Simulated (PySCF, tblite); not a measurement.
# C2H9F3SeSi3: geometry, infrared bands and NMR shifts

Aim: predict the infrared bands and NMR shifts of C2H9F3SeSi3 (`FC(F)[SiH2][C@@H](F)[SiH2][Se][SiH3]`).

Computed with tblite 0.8.0 and PySCF 2.14.0, with density-fitted response routines of our own, on a single molecule in the gas phase. Atoms count from 0, in the outputs and in this text.

## 1. Starting geometry

18 atoms, charge 0, multiplicity 1; geometry from: force field or distance geometry start.

Bonds of the start (Å): F0–C1 1.36, C1–F2 1.37, C1–Si3 1.86, Si3–C4 1.85, C4–F5 1.38, C4–Si6 1.86, Si6–Se7 2.30, Se7–Si8 2.26, C1–H9 1.12, Si3–H10 1.46, Si3–H11 1.49, C4–H12 1.10, Si6–H13 1.46, Si6–H14 1.45, Si8–H15 1.49, Si8–H16 1.47, Si8–H17 1.47.

## 2. Relaxing the molecule with GFN2-xTB

Job settings and geometry (Å):

```
{"job": {"kind": "relax", "xc": "GFN2-xTB", "basis": "xTB"}, "charge": 0, "multiplicity": 1}
F     -3.574100     1.451400    -0.671700
C     -3.439300     0.614500     0.391500
F     -4.588300    -0.049200     0.724600
Si    -2.132400    -0.677200     0.083000
C     -0.474800     0.133800     0.167800
F      0.042700    -0.090200     1.422400
Si     0.736800    -0.489800    -1.091900
Se     2.523500    -1.336500     0.080000
Si     4.164800     0.222100     0.108300
H     -3.105800     1.190400     1.292700
H     -2.366700    -1.459600    -1.121300
H     -2.195000    -1.610300     1.249000
H     -0.599100     1.218800     0.016200
H      1.263200     0.633000    -1.865300
H      0.176300    -1.452300    -2.024500
H      3.813700     1.322800     1.046500
H      4.301300     0.777600    -1.244600
H      5.444300    -0.393100     0.504000
```

Run with:

```sh
OMP_NUM_THREADS=1 python probes_run.py task.json out
```

One launch serves the whole session: the jobs run in the order shown.

What it wrote:

```text
step      E/eV     max force
  0    -855.69395    2.487
  1    -855.87452    1.226
  2    -856.00109    0.815
  3    -856.05155    0.743
  4    -856.09602    0.393
  5    -856.11146    0.294
  6    -856.12469    0.222
  7    -856.13378    0.249
  8    -856.14728    0.269
  9    -856.15997    0.299
 10    -856.16931    0.237
 11    -856.17430    0.173
 12    -856.17749    0.145
 13    -856.18022    0.131
 14    -856.18256    0.108
 15    -856.18441    0.112
 16    -856.18615    0.109
 17    -856.18817    0.121
 18    -856.19029    0.132
 19    -856.19190    0.102
 20    -856.19274    0.070
 21    -856.19324    0.073
 22    -856.19383    0.081
 23    -856.19473    0.112
 24    -856.19586    0.105
 25    -856.19691    0.095
 26    -856.19767    0.070
 27    -856.19827    0.068
 28    -856.19880    0.075
 29    -856.19924    0.051
 30    -856.19963    0.057
 31    -856.20014    0.063
 32    -856.20098    0.123
 33    -856.20233    0.163
 34    -856.20396    0.143
 35    -856.20528    0.072
 36    -856.20634    0.083
 37    -856.20759    0.106
 38    -856.20906    0.136
 39    -856.21055    0.107
 40    -856.21192    0.087
 41    -856.21319    0.096
 42    -856.21451    0.101
 43    -856.21591    0.097
 44    -856.21717    0.078
 45    -856.21835    0.089
 46    -856.22001    0.100
 47    -856.22249    0.144
 48    -856.22571    0.132
 49    -856.22874    0.178
 50    -856.23015    0.138
 51    -856.23363    0.109
 52    -856.23630    0.121
 53    -856.23876    0.102
 54    -856.24208    0.136
 55    -856.24561    0.137
 56    -856.24829    0.150
 57    -856.25063    0.153
 58    -856.25286    0.103
 59    -856.25465    0.090
 60    -856.25673    0.119
 61    -856.25918    0.144
 62    -856.26253    0.143
 63    -856.26568    0.115
 64    -856.26771    0.087
 65    -856.26892    0.076
 66    -856.26984    0.073
 67    -856.27069    0.090
 68    -856.27138    0.115
 69    -856.27246    0.112
 70    -856.27389    0.076
 71    -856.27552    0.071
 72    -856.27662    0.065
 73    -856.27766    0.064
 74    -856.27845    0.064
 75    -856.27948    0.078
 76    -856.28122    0.095
 77    -856.28440    0.148
 78    -856.28907    0.184
 79    -856.29347    0.174
 80    -856.29429    0.245
 81    -856.30037    0.145
 82    -856.30257    0.117
 83    -856.30598    0.102
 84    -856.30904    0.127
 85    -856.31217    0.111
 86    -856.31430    0.120
 87    -856.31606    0.084
 88    -856.31791    0.121
 89    -856.32042    0.158
 90    -856.32316    0.105
 91    -856.32549    0.100
 92    -856.32639    0.128
 93    -856.32781    0.110
 94    -856.33003    0.085
 95    -856.33165    0.092
 96    -856.33325    0.084
 97    -856.33441    0.081
 98    -856.33540    0.097
 99    -856.33651    0.101
100    -856.33810    0.100
101    -856.34045    0.127
102    -856.34340    0.134
103    -856.34207    0.314
104    -856.34717    0.105
105    -856.34841    0.173
106    -856.35063    0.125
107    -856.35319    0.153
108    -856.35510    0.090
109    -856.35869    0.133
110    -856.36235    0.147
111    -856.36536    0.115
112    -856.36670    0.193
113    -856.36874    0.200
114    -856.37112    0.165
115    -856.37549    0.125
116    -856.38081    0.109
117    -856.38562    0.193
118    -856.38861    0.127
119    -856.39057    0.131
120    -856.39129    0.086
121    -856.39217    0.072
122    -856.39294    0.073
123    -856.39394    0.084
124    -856.39470    0.101
125    -856.39579    0.076
126    -856.39649    0.077
127    -856.39698    0.068
128    -856.39739    0.070
129    -856.39786    0.070
130    -856.39829    0.048
131    -856.39873    0.049
132    -856.39914    0.052
133    -856.39960    0.055
134    -856.40021    0.051
135    -856.40090    0.053
136    -856.40159    0.058
137    -856.40214    0.094
138    -856.40293    0.057
139    -856.40380    0.045
140    -856.40493    0.041
141    -856.40537    0.044
142    -856.40595    0.048
143    -856.40641    0.040
144    -856.40683    0.038
145    -856.40718    0.044
146    -856.40763    0.055
147    -856.40817    0.072
148    -856.40877    0.074
149    -856.40943    0.049
150    -856.40996    0.040
151    -856.41028    0.043
152    -856.41075    0.044
153    -856.41103    0.030
154    -856.41121    0.025
155    -856.41131    0.028
156    -856.41142    0.034
157    -856.41156    0.024
158    -856.41168    0.022
159    -856.41180    0.019
160    -856.41189    0.024
161    -856.41197    0.014
162    -856.41202    0.013
163    -856.41206    0.015
164    -856.41210    0.016
165    -856.41215    0.013
166    -856.41220    0.013
167    -856.41225    0.013
168    -856.41230    0.018
169    -856.41236    0.020
170    -856.41243    0.020
171    -856.41250    0.019
172    -856.41257    0.016
173    -856.41265    0.020
174    -856.41273    0.024
175    -856.41280    0.022
176    -856.41286    0.019
177    -856.41291    0.016
178    -856.41296    0.015
179    -856.41301    0.018
180    -856.41306    0.016
181    -856.41311    0.021
182    -856.41317    0.020
183    -856.41323    0.017
184    -856.41330    0.020
185    -856.41337    0.024
186    -856.41345    0.036
187    -856.41358    0.043
188    -856.41374    0.037
189    -856.41392    0.034
190    -856.41409    0.031
191    -856.41422    0.025
192    -856.41430    0.020
193    -856.41435    0.017
194    -856.41438    0.016
195    -856.41442    0.018
196    -856.41448    0.021
197    -856.41454    0.021
198    -856.41463    0.025
199    -856.41472    0.026
200    -856.41482    0.022
201    -856.41490    0.018
202    -856.41495    0.016
203    -856.41499    0.020
204    -856.41505    0.024
205    -856.41515    0.030
206    -856.41530    0.038
207    -856.41549    0.035
208    -856.41568    0.043
209    -856.41583    0.040
210    -856.41604    0.035
211    -856.41626    0.034
212    -856.41654    0.035
213    -856.41674    0.040
214    -856.41698    0.036
215    -856.41722    0.036
216    -856.41737    0.028
217    -856.41743    0.023
218    -856.41749    0.020
219    -856.41755    0.015
220    -856.41759    0.012
221    -856.41763    0.012
222    -856.41766    0.012
223    -856.41769    0.011
224    -856.41772    0.012
225    -856.41774    0.013
226    -856.41776    0.009
```

The steps of the relaxation: (not every step is listed)

```
step  energy from step 0 (eV)  largest force (eV/Å)
   0                   0.0000                2.4869
   1                  -0.1806                1.2259
   2                  -0.3071                0.8149
   3                  -0.3576                0.7434
   4                  -0.4021                0.3933
   5                  -0.4175                0.2937
   6                  -0.4307                0.2220
   7                  -0.4398                0.2492
   8                  -0.4533                0.2685
  29                  -0.5053                0.0511
  50                  -0.5362                0.1378
  71                  -0.5816                0.0710
  92                  -0.6324                0.1284
 113                  -0.6748                0.2002
 134                  -0.7063                0.0515
 155                  -0.7174                0.0281
 176                  -0.7189                0.0193
 197                  -0.7206                0.0214
 218                  -0.7235                0.0197
 221                  -0.7237                0.0124
 222                  -0.7237                0.0120
 223                  -0.7237                0.0108
 224                  -0.7238                0.0122
 225                  -0.7238                0.0129
 226                  -0.7238                0.0088
```

Close pairs (by a distance rule), those that changed most:

```
   bond  before (Å)  after (Å)  change (Å)
 C1–Si3       1.863      1.936      +0.073
 Si3–C4       1.847      1.913      +0.066
 C4–Si6       1.856      1.921      +0.065
Se7–Si8       2.264      2.311      +0.048
Si6–Se7       2.298      2.262      -0.036
Si3–H11       1.495      1.460      -0.035
Si8–H15       1.488      1.457      -0.031
  C4–F5       1.376      1.405      +0.030
```

The next job starts from the end point, and lists it.

## 3. Vibrational analysis with GFN2-xTB

Job settings and geometry (Å):

```
{"job": {"kind": "ir", "xc": "GFN2-xTB", "basis": "xTB"}, "charge": 0, "multiplicity": 1}
F     -3.620806     0.950661     0.020443
C     -2.765428     0.551438     1.005673
F     -3.527390    -0.115157     1.916170
Si    -1.421551    -0.625439     0.259557
C     -0.398737     0.488935    -0.911478
F      0.260236     1.436023    -0.109586
Si     0.933490    -0.376127    -1.990957
Se     2.238378    -1.676862    -0.678723
Si     3.009228    -0.142124     0.868217
H     -2.402390     1.463100     1.500140
H     -2.111342    -1.657728    -0.506557
H     -0.622311    -1.099596     1.385810
H     -1.053510     1.077128    -1.561754
H      1.732128     0.666544    -2.631528
H      0.268572    -1.269671    -2.927328
H      1.952049     0.066548     1.849319
H      3.346544     1.072931     0.139358
H      4.174079    -0.804287     1.439897
```

What it wrote:

```text
mode    cm-1     km/mol
  1      19.6      1.92
  2      29.7      1.46
  3      43.2      2.84
  4      52.0      2.87
  5      63.4      4.80
  6      76.1      0.58
  7     100.4      0.30
  8     111.1      0.57
  9     158.0      1.94
 10     205.8      1.02
 11     262.7     10.35
 12     279.3     33.45
 13     310.4      4.71
 14     334.1     43.19
 15     370.3     20.45
 16     449.7      8.51
 17     463.4     83.83
 18     507.7     58.79
 19     514.4     37.44
 20     533.2      9.28
 21     563.8      8.18
 22     581.1     14.43
 23     594.9     34.55
 24     670.5      3.88
 25     684.4    420.43
 26     702.9    169.89
 27     723.4    286.27
 28     731.4     65.18
 29     741.3    286.47
 30     748.5    571.39
 31     758.0    240.09
 32     822.7     99.20
 33     970.4     22.42
 34     998.9    133.51
 35    1062.2     58.72
 36    1074.9     75.26
 37    1231.2     18.98
 38    1241.5     17.35
 39    1272.6      3.80
 40    2273.6    169.90
 41    2308.6    189.03
 42    2313.0     98.18
 43    2319.0    221.69
 44    2321.7    151.75
 45    2324.1    242.85
 46    2336.4    359.76
 47    2895.0     32.41
 48    2914.5     22.07
```

Which atoms move in the most intense modes:

```
cm⁻¹  km/mol                                   atoms
 684   420.4  H11 23 %, H13 19 %, H10 18 %, H14 17 %
 723   286.3  H11 24 %, H14 21 %, H10 21 %, H13 19 %
 741   286.5                      H16 47 %, H17 38 %
 748   571.4            H16 37 %, H15 33 %, H17 12 %
 758   240.1                      H15 51 %, H17 40 %
2319   221.7            H16 40 %, H10 21 %, H17 14 %
2324   242.8                      H10 49 %, H16 25 %
2336   359.8                      H14 69 %, H10 14 %
```

## 4. Nuclear shieldings: PBE0/pcSseg-1

The job, as its differences from that of step 3:

```diff
@@ -1,2 +1,2 @@
-{"job": {"kind": "ir", "xc": "GFN2-xTB", "basis": "xTB"}, "charge": 0, "multiplicity": 1}
+{"job": {"kind": "nmr", "xc": "PBE0", "basis": "pcSseg-1"}, "charge": 0, "multiplicity": 1}
 F     -3.620806     0.950661     0.020443
```

With the program's defaults for keys left out, this is: GIAO PBE0/pcSseg-1 NMR shielding, non-relativistic, gas phase.

What it wrote:

```text
coarse grid: 75080 points
cycle   1  E = -3649.7540699947  dE = -3.456e-01  |g| = 9.838e-01  |ddm| = 3.934e+00
cycle   2  E = -3649.6680754307  dE =  8.599e-02  |g| = 1.144e+00  |ddm| = 1.122e+00
cycle   3  E = -3649.8522077002  dE = -1.841e-01  |g| = 2.070e-01  |ddm| = 7.382e-01
cycle   4  E = -3649.8578935979  dE = -5.686e-03  |g| = 3.986e-02  |ddm| = 1.178e-01
cycle   5  E = -3649.8580712506  dE = -1.777e-04  |g| = 1.476e-02  |ddm| = 3.291e-02
cycle   6  E = -3649.8581121092  dE = -4.086e-05  |g| = 2.929e-03  |ddm| = 1.072e-02
cycle   7  E = -3649.8581133439  dE = -1.235e-06  |g| = 8.250e-04  |ddm| = 2.820e-03
final grid: 154432 points
cycle   8  E = -3649.8581252966  dE = -8.137e-08  |g| = 9.710e-04  |ddm| = 2.775e-03
cycle   9  E = -3649.8581252095  dE =  8.708e-08  |g| = 1.213e-03  |ddm| = 1.826e-03
cycle  10  E = -3649.8581254934  dE = -2.840e-07  |g| = 1.050e-04  |ddm| = 9.542e-04
cycle  11  E = -3649.8581254958  dE = -2.341e-09  |g| = 1.302e-05  |ddm| = 9.932e-05
cycle  12  E = -3649.8581254958  dE = -2.456e-11  |g| = 5.184e-06  |ddm| = 1.882e-05
converged SCF energy = -3649.8581254958

GIAO shielding tensors (ppm)
atom      isotropic    diamagn.    paramagn.     s11        s22        s33       span
  0 F      324.025     471.769    -147.744    199.055    322.390    450.630    251.575
  1 C       60.464     252.068    -191.604     37.142     65.309     78.941     41.799
  2 F      325.354     469.598    -144.243    189.359    321.797    464.907    275.547
  3 Si     397.557     880.472    -482.915    367.446    400.881    424.344     56.898
  4 C       99.055     254.962    -155.907     51.023     76.034    170.109    119.086
  5 F      471.153     476.576      -5.423    410.947    471.254    531.257    120.310
  6 Si     376.791     879.952    -503.160    319.417    393.041    417.917     98.500
  7 Se    2410.931    3004.373    -593.441   2319.941   2390.830   2522.024    202.083
  8 Si     406.381     879.665    -473.283    375.171    399.474    444.498     69.328
  9 H       25.043      30.126      -5.082     23.515     25.110     26.505      2.990
 10 H       27.579      29.044      -1.465     23.382     26.929     32.427      9.045
 11 H       27.207      30.417      -3.211     22.377     28.565     30.678      8.300
 12 H       26.099      31.315      -5.216     23.764     25.443     29.090      5.327
 13 H       26.324      28.798      -2.474     21.177     24.509     33.287     12.111
 14 H       26.795      28.697      -1.902     22.723     24.582     33.080     10.358
 15 H       26.939      30.633      -3.694     22.089     26.394     32.334     10.245
 16 H       26.963      29.376      -2.413     23.319     24.662     32.909      9.590
 17 H       27.035      28.348      -1.312     22.385     24.595     34.126     11.741
```

It took 1.9 min on 1 thread of Arm Neoverse N1, shared host; peak memory 1.2 GiB.

The references, computed at this level on geometries of the same kind, shield at (ppm): 1H TMS 31.72, 13C TMS 186.9, 29Si TMS 349.2, 19F CFCl3 170.9, 77Se Me2Se 1758. Their shielding less the atom's gives the shift. The references are single molecules in the gas phase, so shifts against H2O, NH3, PH3, H3PO4 or CFCl3 are not on the usual liquid scales and can be off by tens of ppm. Atoms listed in one row are averaged.

```
        atoms                                 environment  σ (ppm)  δ (ppm)
           C1                 sp3 CH bonded to 2 F and Si     60.5    126.5
           C4                 sp3 CH bonded to F and 2 Si     99.1     87.9
           H9  hydrogen on an sp3 CH bonded to 2 F and Si    25.04     6.67
          H12  hydrogen on an sp3 CH bonded to F and 2 Si    26.10     5.62
          H13       hydrogen on a silicon bonded to C, Se    26.32     5.39
          H14       hydrogen on a silicon bonded to C, Se    26.80     4.92
H15, H16, H17          hydrogen on a silicon bonded to Se    26.98     4.74
          H11         hydrogen on a silicon bonded to 2 C    27.21     4.51
          H10         hydrogen on a silicon bonded to 2 C    27.58     4.14
           F0                     fluorine of a CF2 group    324.0   -153.1
           F2                     fluorine of a CF2 group    325.4   -154.4
           F5                   fluorine on an sp3 carbon    471.2   -300.2
          Si6                silicon bonded to C, Se, 2 H    376.8    -27.6
          Si3                  silicon bonded to 2 C, 2 H    397.6    -48.4
          Si8                   silicon bonded to Se, 3 H    406.4    -57.2
          Se7                     selenium bonded to 2 Si     2411     -653
```

The run also stored atomic charges by several schemes (e):

```
atoms  Mulliken    IAO  Hirshfeld  ESP fit
   F0     -0.31  -0.31      -0.12    -0.24
   C1      0.25   0.19       0.06     0.30
   F2     -0.31  -0.30      -0.12    -0.22
  Si3      0.63   0.74       0.32     0.18
   C4     -0.39  -0.37      -0.11    -0.12
   F5     -0.34  -0.33      -0.11    -0.20
  Si6      0.63   0.63       0.29     0.22
  Se7     -0.62  -0.34      -0.13    -0.27
  Si8      0.52   0.50       0.29     0.26
```

Mayer bond orders: F0–C1 0.90, C1–F2 0.92, C1–Si3 0.85, Si3–C4 0.85, C4–F5 0.78, C4–Si6 0.85, Si6–Se7 0.97, Se7–Si8 0.89.

## 5. Summary of results

```
                                                              quantity                                         value
                             strongest single infrared mode (GFN2-xTB)                          748 cm⁻¹, 571 km/mol
                                          zero-point energy (GFN2-xTB)                                 61.6 kcal/mol
                                13C shifts against TMS (PBE0/pcSseg-1)                               126.5, 87.9 ppm
1H shifts against TMS (PBE0/pcSseg-1, means over atoms taken as alike)  6.67, 5.62, 5.39, 4.92, 4.74, 4.51, 4.14 ppm
                              19F shifts against CFCl3 (PBE0/pcSseg-1)                    -153.1, -154.4, -300.2 ppm
                               29Si shifts against TMS (PBE0/pcSseg-1)                       -27.6, -48.4, -57.2 ppm
                             77Se shifts against Me2Se (PBE0/pcSseg-1)                                      -653 ppm
```

Over 226 steps the energy fell by 0.724 eV; of the close pairs, C1–Si3 changed most, 1.863 to 1.936 Å. All 48 modes are real, so the xTB geometry is a minimum. The strongest single mode, at 748 cm⁻¹, is carried by H16, H15, H17. Unscaled tight-binding wavenumbers are off by several per cent, some by more. Its intensities can rank the bands wrongly. The most deshielded hydrogen is H9 (hydrogen on an sp3 CH bonded to 2 F and Si), at 6.67 ppm: its carbon carries F, which withdraws density. At PBE0/pcSseg-1: The widest tensor belongs to F2: span 276 ppm, with a paramagnetic part of -144 ppm. Spin-orbit coupling is left out, which matters for shieldings and couplings at and beside the heavy atoms.
